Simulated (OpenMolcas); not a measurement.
**N: a chain of runs**

Wanted: a series of 9 runs (ROHF/cc-pVTZ, CASSCF(5,4)/cc-pVTZ, CASPT2(5,4)/cc-pVTZ, CASPT2[IPEA 0](5,4)/cc-pVTZ, SC-NEVPT2(5,4)/cc-pVTZ, PC-NEVPT2(5,4)/cc-pVTZ, MC-PDFT[tPBE](5,4)/cc-pVTZ, MC-PDFT[ftPBE](5,4)/cc-pVTZ, and more) of N. 

The calculation is run with OpenMolcas 26.06.

### 1 The energy at ROHF/cc-pVTZ (run 1)

mol.xyz

```xyz
1

N      0.000000     0.000000     0.000000
```

step1.input

```
>>> EXPORT MOLCAS_PRINT=2

&gateway
 baslib = $CurrDir
 coord = mol.xyz
 basis = cc-pVTZ
 group = NoSym

&seward

&scf
 uhf
 spin = 4
 prorbitals = 1 2

&rasscf
 fileorb = $Project.UnaOrb
 spin = 4
 nactel = 3 0 0
 inactive = 2
 ras2 = 3
 outorbitals = Canonical
 orblisting = Nothing
```

The basis set cc-pVTZ is read from a file made from the Basis Set Exchange's data (not shown).

Run with:

```bash
$ export MOLCAS_MEM=1860
$ pymolcas step1.input > step1.log
```

The log of the run:

```text
--- Start Module: gateway ---
[...]
--- Stop Module: gateway /rc=_RC_ALL_IS_WELL_ ---
[...]
      Basis functions           30
[...]
--- Start Module: scf ---
[...]
       Convergence after  10 Iterations
[...]
::    Total SCF energy                                -54.4006862065
[...]
      Total spin, S                                     1.5015219106
[...]
--- Stop Module: scf /rc=_RC_ALL_IS_WELL_ ---
[...]
--- Start Module: rasscf ---
[...]
      Number of active orbitals                  3
[...]
      Spin quantum number                      1.5
[...]
      Active orbitals                            3
[...]
      Number of CSFs                             1
[...]
      Number of root(s) required                 1
[...]
      Convergence after  7 iterations
[...]
      printout of CI-coefficients larger than  0.05 for root  1
      energy=     -54.397358
      conf/sym  111     Coeff  Weight
             1  uuu   1.00000 1.00000
      Natural orbitals and occupation numbers for root  1
      sym 1:   1.000000   1.000000   1.000000
      ************************************************************************************************************************
      *                                                    Final results                                                     *
[...]
::    RASSCF root number  1 Total energy:    -54.39735785
[...]
      Total electronic charge=    7.000000
      Total            charge=   -0.000000
[...]
      Dipole Moment (debye):
      Origin of the operator (angstrom)=    0.0000    0.0000    0.0000
                   X=  3.8923E-13               Y= -7.1730E-13               Z=  4.4209E-13           Total=  9.2815E-13
      Quadrupole Moment (debye*angstrom):
[...]
--- Stop Module: rasscf /rc=_RC_ALL_IS_WELL_ ---
[...]
```

It took 5.4 s on 1 thread of AMD EPYC 7R43 (Zen 3), shared host; peak memory 0.37 GiB.

### 2 The N atom: a single-point energy at CASSCF(5,4)/cc-pVTZ (run 2)

mol.xyz is that of step 1.

step2.inp

```
&GATEWAY
  BasLib=$CurrDir
  Coord=mol.xyz
  Basis=cc-pVTZ
  Group=NoSym

&SEWARD

&RASSCF
  FileOrb=$CurrDir/step1.RasOrb
  Spin=4
  Nactel=5 0 0
  Inactive=1
  Ras2=4
  OrbListing=Nothing
  OrbAppear=Compact
```

The basis set cc-pVTZ is read from a file made from the Basis Set Exchange's data (not shown).

Run the same way, it converges to -54.39736 Eh (log not shown).

Run 3 isn't shown in full; the table further down has it.

### 3 The N atom: a single-point energy at CASPT2[IPEA 0](5,4)/cc-pVTZ (run 4)

mol.xyz is that of step 2.

step4.inp

```
* N CASPT2
&GATEWAY
BasLib=$CurrDir
Coord=mol.xyz
Basis=cc-pVTZ
Group=NoSym
&SEWARD
&RASSCF
FileOrb=$CurrDir/step2.RasOrb
Spin=4
Nactel=5 0 0
Inactive=1
Ras2=4
OrbListing=Nothing
OrbAppear=Compact
&CASPT2
IPEA=0
Imaginary=0.1
Frozen=1
```

The basis set cc-pVTZ is read from a file made from the Basis Set Exchange's data (not shown).

Run the same way, it converges to -54.50852 Eh (log not shown).

Runs 5 to 8 aren't shown in full; the table further down has their settings and results.

### 4 The N atom: a single-point energy at MRCI(5,4)/cc-pVTZ (run 9)

mol.xyz is that of step 3.

step9.input

```
&GATEWAY
  BasLib = $CurrDir
  Coord = mol.xyz
  Basis = cc-pVTZ
  Group = NoSym

&SEWARD

&RASSCF
  FileOrb = $CurrDir/step2.RasOrb
  Spin = 4
  Nactel = 5 0 0
  Inactive = 1
  Ras2 = 4
  OrbListing = Nothing
  OrbAppear = Compact

&MOTRA
  LumOrb
  Frozen = 1

&GUGA
  Electrons = 5
  Spin = 4
  Inactive = 0
  Active = 4
  CIAll = 1

&MRCI
  SDCI
```

The basis set cc-pVTZ is read from a file made from the Basis Set Exchange's data (not shown).

Run the same way, it converges to -54.51213 Eh (log not shown).

### 5 The series

```
run                        level   active rule  inactive  energy (Eh)  dipole moment (D) of the reference  wall time
  1                 ROHF/cc-pVTZ             –         –   -54.397358                                0.00      5.4 s
  2          CASSCF(5,4)/cc-pVTZ  full valence         1   -54.397358                                0.00      3.3 s
  3          CASPT2(5,4)/cc-pVTZ  full valence         1   -54.500692                                0.00      3.6 s
  4  CASPT2[IPEA 0](5,4)/cc-pVTZ  full valence         1   -54.508522                                0.00      2.9 s
  5       SC-NEVPT2(5,4)/cc-pVTZ  full valence         1   -54.494252                                0.00      3.3 s
  6       PC-NEVPT2(5,4)/cc-pVTZ  full valence         1   -54.494343                                0.00      3.6 s
  7   MC-PDFT[tPBE](5,4)/cc-pVTZ  full valence         1   -54.525905                                0.00      3.9 s
  8  MC-PDFT[ftPBE](5,4)/cc-pVTZ  full valence         1   -54.538154                                0.00      3.6 s
  9            MRCI(5,4)/cc-pVTZ  full valence         1   -54.512127                                0.00      3.3 s
```

### 6 What came out

| quantity | value |
| --- | --- |
| N atom, run 9: total energy | -54.51213 Eh |
| N atom, run 9: dipole moment (CASSCF density) | 0.00 D |

**Reading.** Below the ROHF energy at the same shape and in the same basis (cc-pVTZ): CASSCF(5,4) +0.0 mEh; CASPT2(5,4) -103.3 mEh; CASPT2[IPEA 0](5,4) -111.2 mEh; SC-NEVPT2(5,4) -96.9 mEh; PC-NEVPT2(5,4) -97.0 mEh; MRCI(5,4) -114.8 mEh. Active-space methods hold only the correlation inside their space unless a perturbation or CI step follows. All runs together took 33 s, the longest 5.4 s.
